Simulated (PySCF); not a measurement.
# At: basis, grid and Hamiltonian

Which parts of the numerical set-up matter for At? Each run edits the base script.

Method: each script names its method and basis; program: PySCF 2.14.0.

4 further runs of the same task are left out: 2 for a known fault of the program, 2 that didn't finish.

**1. The atom**

At: 1 atom, charge 0, spin multiplicity 2.

**2. The run that the others are compared with**

Input file input.py:

```python
from pyscf import gto, scf

mol = gto.M(
    atom='At 0 0 0',
    basis='sapporo-dkh3-dzp-2012',
    charge=0,
    spin=1,
    verbose=4,
)
mf = scf.UHF(mol)
mf = mf.sfx2c1e()
mf.kernel()
mf.stability(internal=True, external=True)
mf.dip_moment()
print('orbital energies (hartree):', [e[max(0, n-3):n+3].round(4) for e, n in zip(mf.mo_energy, mol.nelec)])
```

Started as:

```
$ python input.py
```

Its log is not repeated here.

It gives: E(SCF) = -22869.892670 Eh, 9 cycles, ⟨S²⟩ = 0.755, internal stable; real -> complex stable; UHF/UKS -> GHF/GKS unstable.

**3. Def2-tzvp (core potential on, X2C off)**

Edit 1 changes basis set: sapporo-dkh3-dzp-2012 → def2-tzvp; core potential: off → on; spin-free X2C: on → off. The core potential changes with it: totals don't compare.

Changes to input.py since step 2:

```diff
@@ -4,3 +4,4 @@
     atom='At 0 0 0',
-    basis='sapporo-dkh3-dzp-2012',
+    basis='def2-tzvp',
+    ecp={'At': 'def2-tzvp'},
     charge=0,
@@ -10,3 +11,2 @@
 mf = scf.UHF(mol)
-mf = mf.sfx2c1e()
 mf.kernel()
```

Started as:

```
$ python input.py
```

Output:

```text
PySCF version 2.14.0

[INPUT] verbose = 4
[INPUT] num. atoms = 1
[INPUT] num. electrons = 25
[INPUT] charge = 0
[INPUT] spin (= nelec alpha-beta = 2S) = 1
[INPUT] symmetry False subgroup None
[INPUT] Mole.unit = angstrom
[INPUT] Symbol           X                Y                Z      unit          X                Y                Z       unit  Magmom
[INPUT]  1 At     0.000000000000   0.000000000000   0.000000000000 AA    0.000000000000   0.000000000000   0.000000000000 Bohr   0.0

nuclear repulsion = 0
number of shells = 16
number of NR pGTOs = 95
number of NR cGTOs = 50
basis = def2-tzvp
ecp = {'At': 'def2-tzvp'}

******** <class 'pyscf.scf.uhf.UHF'> ********
method = UHF
initial guess = minao
damping factor = 0
level_shift factor = 0
DIIS = <class 'pyscf.scf.diis.CDIIS'>
diis_start_cycle = 1
diis_space = 8
diis_damp = 0
SCF conv_tol = 1e-09
SCF conv_tol_grad = None
SCF max_cycles = 50
direct_scf = True
direct_scf_tol = 1e-13
number electrons alpha = 13  beta = 12
Set gradient conv threshold to 3.16228e-05
init E= -223.378992528827
[... the frontier-level lines of each cycle are left out ...]

cycle= 1 E= -260.681787459799  delta_E= -37.3  |g|= 1.61  |ddm|=  8.7
cycle= 2 E= -261.256440171625  delta_E= -0.575  |g|= 0.668  |ddm|= 3.45
cycle= 3 E= -261.359716489558  delta_E= -0.103  |g|= 0.0389  |ddm|= 0.808
cycle= 4 E= -261.360324705944  delta_E= -0.000608  |g|= 0.00583  |ddm|= 0.0857
cycle= 5 E= -261.360357430119  delta_E= -3.27e-05  |g|= 0.00111  |ddm|= 0.0176
cycle= 6 E= -261.36035909636  delta_E= -1.67e-06  |g|= 0.000204  |ddm|= 0.0034
cycle= 7 E= -261.360359173246  delta_E= -7.69e-08  |g|= 4.78e-05  |ddm|= 0.000944
cycle= 8 E= -261.360359178493  delta_E= -5.25e-09  |g|= 7.29e-06  |ddm|= 0.000319
cycle= 9 E= -261.360359178571  delta_E= -7.78e-11  |g|= 1.11e-06  |ddm|= 4.04e-05
Extra cycle  E= -261.360359178572  delta_E= -1.08e-12  |g|= 4.26e-07  |ddm|= 3.68e-06
converged SCF energy = -261.360359178572  <S^2> = 0.75813644  2S+1 = 2.00812
uhf_internal: lowest eigs of H = [3.61174006e-06 5.82260327e-06 6.23391177e-01]
<class 'pyscf.scf.uhf.UHF'> wavefunction is stable in the internal stability analysis
uhf_real2complex: lowest eigs of H = [0.01510231 0.01510241 0.38511712]
<class 'pyscf.scf.uhf.UHF'> wavefunction is stable in the real -> complex stability analysis
uhf_external: lowest eigs of H = [-1.76545525e-03 -1.76538502e-03  1.54537951e-06]
<class 'pyscf.scf.uhf.UHF'> wavefunction has an UHF/UKS -> GHF/GKS instability
Dipole moment(X, Y, Z, Debye): -0.00000, -0.00000, -0.00000
orbital energies (hartree): [array([-0.4319, -0.377 , -0.377 ,  0.2311,  0.2517,  0.2517]), array([-0.8973, -0.3585, -0.3585, -0.0468,  0.2551,  0.2551])]
```

Run time: 2.2 s. Hardware: 1 thread, shared host.

This run: E(SCF) = -261.360359 Eh, 9 cycles, ⟨S²⟩ = 0.758, internal stable; real -> complex stable; UHF/UKS -> GHF/GKS unstable.

**4. Def2-svp (core potential on, X2C off)**

Edit 2 changes basis set: sapporo-dkh3-dzp-2012 → def2-svp; core potential: off → on; spin-free X2C: on → off. The core potential changes with it: totals don't compare.

Changes to input.py since step 2:

```diff
@@ -4,3 +4,4 @@
     atom='At 0 0 0',
-    basis='sapporo-dkh3-dzp-2012',
+    basis='def2-svp',
+    ecp={'At': 'def2-svp'},
     charge=0,
@@ -10,3 +11,2 @@
 mf = scf.UHF(mol)
-mf = mf.sfx2c1e()
 mf.kernel()
```

Started as:

```
$ python input.py
```

Output:

```text
[... 13 set-up lines left out, the same as in an earlier log ...]
number of shells = 10
number of NR pGTOs = 61
number of NR cGTOs = 26
basis = def2-svp
ecp = {'At': 'def2-svp'}
[... 17 set-up lines left out, the same as in an earlier log ...]
init E= -228.465537189175
[... the frontier-level lines of each cycle are left out ...]

cycle= 1 E= -260.838077288026  delta_E= -32.4  |g|= 1.09  |ddm|=  8.3
cycle= 2 E= -261.324161897893  delta_E= -0.486  |g|= 0.327  |ddm|= 2.68
cycle= 3 E= -261.353223115798  delta_E= -0.0291  |g|= 0.0142  |ddm|= 0.385
cycle= 4 E= -261.353372897798  delta_E= -0.00015  |g|= 0.00287  |ddm|= 0.0419
cycle= 5 E= -261.353379271035  delta_E= -6.37e-06  |g|= 0.000467  |ddm|= 0.00812
cycle= 6 E= -261.353379587344  delta_E= -3.16e-07  |g|= 0.000149  |ddm|= 0.00185
cycle= 7 E= -261.353379629854  delta_E= -4.25e-08  |g|= 1.38e-05  |ddm|= 0.000894
cycle= 8 E= -261.353379630147  delta_E= -2.93e-10  |g|= 1.28e-06  |ddm|= 6.29e-05
Extra cycle  E= -261.353379630148  delta_E= -1.31e-12  |g|= 3.87e-07  |ddm|= 2.34e-06
converged SCF energy = -261.353379630148  <S^2> = 0.75447129  2S+1 = 2.0044663
uhf_internal: lowest eigs of H = [2.17042973e-07 8.10178631e-07 7.40303346e-01]
<class 'pyscf.scf.uhf.UHF'> wavefunction is stable in the internal stability analysis
uhf_real2complex: lowest eigs of H = [0.00658317 0.00658339 0.46933846]
<class 'pyscf.scf.uhf.UHF'> wavefunction is stable in the real -> complex stability analysis
uhf_external: lowest eigs of H = [-1.95664710e-03 -1.95521491e-03  1.61352098e-06]
<class 'pyscf.scf.uhf.UHF'> wavefunction has an UHF/UKS -> GHF/GKS instability
Dipole moment(X, Y, Z, Debye): -0.00000,  0.00000, -0.00000
orbital energies (hartree): [array([-0.4277, -0.3753, -0.3753,  0.384 ,  0.4721,  0.4804]), array([-0.8962, -0.3549, -0.3549, -0.0471,  0.4048,  0.5201])]
```

Run time: 1.1 s. Hardware: 1 thread, shared host.

This run: E(SCF) = -261.353380 Eh, 8 cycles, ⟨S²⟩ = 0.754, internal stable; real -> complex stable; UHF/UKS -> GHF/GKS unstable.

**5. Sbkjc (core potential on, X2C off)**

Edit 3 changes basis set: sapporo-dkh3-dzp-2012 → sbkjc; core potential: off → on; spin-free X2C: on → off. The core potential changes with it: totals don't compare.

Changes to input.py since step 2:

```diff
@@ -4,3 +4,4 @@
     atom='At 0 0 0',
-    basis='sapporo-dkh3-dzp-2012',
+    basis='sbkjc',
+    ecp={'At': 'sbkjc'},
     charge=0,
@@ -10,3 +11,2 @@
 mf = scf.UHF(mol)
-mf = mf.sfx2c1e()
 mf.kernel()
```

Started as:

```
$ python input.py
```

Output:

```text
[... 4 set-up lines left out, the same as in an earlier log ...]
[INPUT] num. electrons = 7
[... 8 set-up lines left out, the same as in an earlier log ...]
number of shells = 4
number of NR pGTOs = 20
number of NR cGTOs = 8
basis = sbkjc
ecp = {'At': 'sbkjc'}
[... 15 set-up lines left out, the same as in an earlier log ...]
number electrons alpha = 4  beta = 3
[... 1 set-up line left out, the same as in an earlier log ...]
init E= -10.7144406347675
[... the frontier-level lines of each cycle are left out ...]

cycle= 1 E= -10.9107475920663  delta_E= -0.196  |g|= 0.019  |ddm|= 1.02
cycle= 2 E= -10.9114460756573  delta_E= -0.000698  |g|= 0.00592  |ddm|= 0.0694
cycle= 3 E= -10.9115318596293  delta_E= -8.58e-05  |g|= 0.00175  |ddm|= 0.0275
cycle= 4 E= -10.9115402947977  delta_E= -8.44e-06  |g|= 0.000278  |ddm|= 0.0107
cycle= 5 E= -10.9115405039843  delta_E= -2.09e-07  |g|= 5.71e-05  |ddm|= 0.00158
cycle= 6 E= -10.9115405132311  delta_E= -9.25e-09  |g|= 5.41e-07  |ddm|= 0.000389
cycle= 7 E= -10.9115405132316  delta_E= -4.58e-13  |g|= 1.76e-08  |ddm|= 2.47e-06
Extra cycle  E= -10.9115405132316  delta_E= -1.78e-15  |g|= 6e-09  |ddm|= 6.05e-08
converged SCF energy = -10.9115405132316  <S^2> = 0.75068716  2S+1 = 2.000687
uhf_internal: lowest eigs of H = [-4.77115979e-10  6.23136121e-01  6.91616329e-01]
<class 'pyscf.scf.uhf.UHF'> wavefunction is stable in the internal stability analysis
uhf_real2complex: lowest eigs of H = [0.00052132 0.37685978 0.38407371]
<class 'pyscf.scf.uhf.UHF'> wavefunction is stable in the real -> complex stability analysis
uhf_external: lowest eigs of H = [7.66114384e-08 1.47440619e-03 3.11968292e-01]
<class 'pyscf.scf.uhf.UHF'> wavefunction is stable in the UHF/UKS -> GHF/GKS stability analysis
Dipole moment(X, Y, Z, Debye): -0.00000, -0.00000, -0.00000
orbital energies (hartree): [array([-0.4277, -0.3795, -0.3795,  0.2176,  0.2395,  0.2395]), array([-0.8943, -0.3538, -0.3538, -0.0584,  0.2445,  0.2445])]
```

It took 0.88 s on 1 thread, shared host.

Result: E(SCF) = -10.911541 Eh, 7 cycles, ⟨S²⟩ = 0.751, internal stable; real -> complex stable; UHF/UKS -> GHF/GKS stable.

**6. Cc-pvtz-dk**

Edit 4 changes basis set: sapporo-dkh3-dzp-2012 → cc-pvtz-dk.

Changes to input.py since step 2:

```diff
@@ -4,3 +4,3 @@
     atom='At 0 0 0',
-    basis='sapporo-dkh3-dzp-2012',
+    basis='cc-pvtz-dk',
     charge=0,
```

Started as:

```
$ python input.py
```

Output:

```text
[... 4 set-up lines left out, the same as in an earlier log ...]
[INPUT] num. electrons = 85
[... 9 set-up lines left out, the same as in an earlier log ...]
number of NR pGTOs = 298
number of NR cGTOs = 68
basis = cc-pvtz-dk
ecp = {}
[... 1 set-up line left out, the same as in an earlier log ...]
******** <class 'pyscf.x2c.sfx2c1e.sfX2C1eUHF'> ********
method = sfX2C1eUHF
[... 12 set-up lines left out, the same as in an earlier log ...]
number electrons alpha = 43  beta = 42
[... 1 set-up line left out, the same as in an earlier log ...]
******** <class 'pyscf.x2c.sfx2c1e.SpinFreeX2CHelper'> ********
approx = 1e
xuncontract = 1
[... 1 set-up line left out, the same as in an earlier log ...]
init E= -22873.3433222406
[... the frontier-level lines of each cycle are left out ...]

cycle= 1 E= -22873.4827447749  delta_E= -0.139  |g|= 0.0835  |ddm|= 0.857
cycle= 2 E= -22873.4884161844  delta_E= -0.00567  |g|= 0.0284  |ddm|= 0.273
cycle= 3 E= -22873.4890648716  delta_E= -0.000649  |g|= 0.0108  |ddm|= 0.11
cycle= 4 E= -22873.4891229129  delta_E= -5.8e-05  |g|= 0.00194  |ddm|= 0.0261
cycle= 5 E= -22873.4891271505  delta_E= -4.24e-06  |g|= 0.000299  |ddm|= 0.00899
cycle= 6 E= -22873.4891272521  delta_E= -1.02e-07  |g|= 3.67e-05  |ddm|= 0.00174
cycle= 7 E= -22873.4891272537  delta_E= -1.67e-09  |g|= 6.39e-06  |ddm|= 0.000245
cycle= 8 E= -22873.4891272538  delta_E= -6.18e-11  |g|= 1.2e-06  |ddm|= 4.72e-05
Extra cycle  E= -22873.4891272538  delta_E= 3.64e-12  |g|= 5.69e-07  |ddm|= 7.95e-06
converged SCF energy = -22873.4891272538  <S^2> = 0.75768621  2S+1 = 2.0076715
uhf_internal: lowest eigs of H = [8.02372537e-07 1.24193264e-05 5.77170162e-01]
<class 'pyscf.x2c.sfx2c1e.sfX2C1eUHF'> wavefunction is stable in the internal stability analysis
uhf_real2complex: lowest eigs of H = [0.01438088 0.01441349 0.34942759]
<class 'pyscf.x2c.sfx2c1e.sfX2C1eUHF'> wavefunction is stable in the real -> complex stability analysis
uhf_external: lowest eigs of H = [-1.93175800e-03 -1.92880211e-03  1.03332606e-06]
<class 'pyscf.x2c.sfx2c1e.sfX2C1eUHF'> wavefunction has an UHF/UKS -> GHF/GKS instability
Dipole moment(X, Y, Z, Debye):  0.00000,  0.00000,  0.00000
orbital energies (hartree): [array([-0.4321, -0.3774, -0.3774,  0.2227,  0.3319,  0.3469]), array([-0.8978, -0.3588, -0.3588, -0.0458,  0.2374,  0.363 ])]
```

Run time: 30 s. Hardware: 1 thread, shared host.

Result: E(SCF) = -22873.489127 Eh (-97.8646 eV from the base), 8 cycles, ⟨S²⟩ = 0.758, internal stable; real -> complex stable; UHF/UKS -> GHF/GKS unstable.

**7. X2c-tzvpall**

Edit 5 changes basis set: sapporo-dkh3-dzp-2012 → x2c-tzvpall.

Changes to input.py since step 2:

```diff
@@ -4,3 +4,3 @@
     atom='At 0 0 0',
-    basis='sapporo-dkh3-dzp-2012',
+    basis='x2c-tzvpall',
     charge=0,
```

Started as:

```
$ python input.py
```

Output:

```text
[... 14 set-up lines left out, the same as in an earlier log ...]
number of NR pGTOs = 219
number of NR cGTOs = 83
basis = x2c-tzvpall
[... 22 set-up lines left out, the same as in an earlier log ...]
init E= -22872.4108520686
[... the frontier-level lines of each cycle are left out ...]

cycle= 1 E= -22872.735761302  delta_E= -0.325  |g|= 0.0985  |ddm|= 0.921
cycle= 2 E= -22872.7416499403  delta_E= -0.00589  |g|= 0.0304  |ddm|= 0.168
cycle= 3 E= -22872.7422921852  delta_E= -0.000642  |g|= 0.0154  |ddm|= 0.057
cycle= 4 E= -22872.742372571  delta_E= -8.04e-05  |g|= 0.00389  |ddm|= 0.0168
cycle= 5 E= -22872.7423848663  delta_E= -1.23e-05  |g|= 0.00071  |ddm|= 0.008
cycle= 6 E= -22872.7423852957  delta_E= -4.29e-07  |g|= 0.000134  |ddm|= 0.00192
cycle= 7 E= -22872.7423853123  delta_E= -1.66e-08  |g|= 1.42e-05  |ddm|= 0.000478
cycle= 8 E= -22872.7423853125  delta_E= -2.44e-10  |g|= 2.94e-06  |ddm|= 5.46e-05
Extra cycle  E= -22872.7423853126  delta_E= -1.82e-11  |g|= 1.32e-06  |ddm|= 1.06e-05
converged SCF energy = -22872.7423853126  <S^2> = 0.75797558  2S+1 = 2.0079597
uhf_internal: lowest eigs of H = [1.07606014e-06 3.16681082e-06 6.88439939e-01]
<class 'pyscf.x2c.sfx2c1e.sfX2C1eUHF'> wavefunction is stable in the internal stability analysis
uhf_real2complex: lowest eigs of H = [0.01493688 0.0149375  0.42476797]
<class 'pyscf.x2c.sfx2c1e.sfX2C1eUHF'> wavefunction is stable in the real -> complex stability analysis
uhf_external: lowest eigs of H = [-1.75681208e-03 -1.75500960e-03  4.25420600e-07]
<class 'pyscf.x2c.sfx2c1e.sfX2C1eUHF'> wavefunction has an UHF/UKS -> GHF/GKS instability
Dipole moment(X, Y, Z, Debye):  0.00000, -0.00000,  0.00000
orbital energies (hartree): [array([-0.4307, -0.3762, -0.3762,  0.3412,  0.3468,  0.3513]), array([-0.8965, -0.3578, -0.3578, -0.0433,  0.3787,  0.3787])]
```

It took 17 s on 1 thread, shared host.

Outcome: E(SCF) = -22872.742385 Eh (-77.5447 eV from the base), 8 cycles, ⟨S²⟩ = 0.758, internal stable; real -> complex stable; UHF/UKS -> GHF/GKS unstable.

**8. All runs together**

```csv
run,E(SCF) (hartree),from base (eV),cycles,"gap, α spin (eV)",functions,after the SCF
base,-22869.892670,0,9,16.90,73,unstable: UHF/UKS -> GHF/GKS
"def2-tzvp (core potential on, X2C off)",-261.360359,not comparable,9,16.55,50,unstable: UHF/UKS -> GHF/GKS
"def2-svp (core potential on, X2C off)",-261.353380,not comparable,8,20.66,26,unstable: UHF/UKS -> GHF/GKS
"sbkjc (core potential on, X2C off)",-10.911541,not comparable,7,16.25,8,stable
cc-pvtz-dk,-22873.489127,-97.8646,8,16.33,68,unstable: UHF/UKS -> GHF/GKS
x2c-tzvpall,-22872.742385,-77.5447,8,19.52,83,unstable: UHF/UKS -> GHF/GKS
```

Wall time on 1 thread, shared host, start-up included: base 9.7 s; def2-tzvp (core potential on, X2C off) 2.2 s; def2-svp (core potential on, X2C off) 1.1 s; sbkjc (core potential on, X2C off) 0.88 s; cc-pvtz-dk 30 s; x2c-tzvpall 17 s.

Of the runs whose energies can be compared, “cc-pvtz-dk” moves the SCF energy most (-97.865 eV). cc-pvtz-dk (68 functions) gives an energy 97.86 eV lower than sapporo-dkh3-dzp-2012 (73); size alone doesn't order basis sets of different families. x2c-tzvpall (83 functions) gives an energy 77.54 eV lower than sapporo-dkh3-dzp-2012 (73). The dearest run is “cc-pvtz-dk”, at 30 s against 9.7 s.
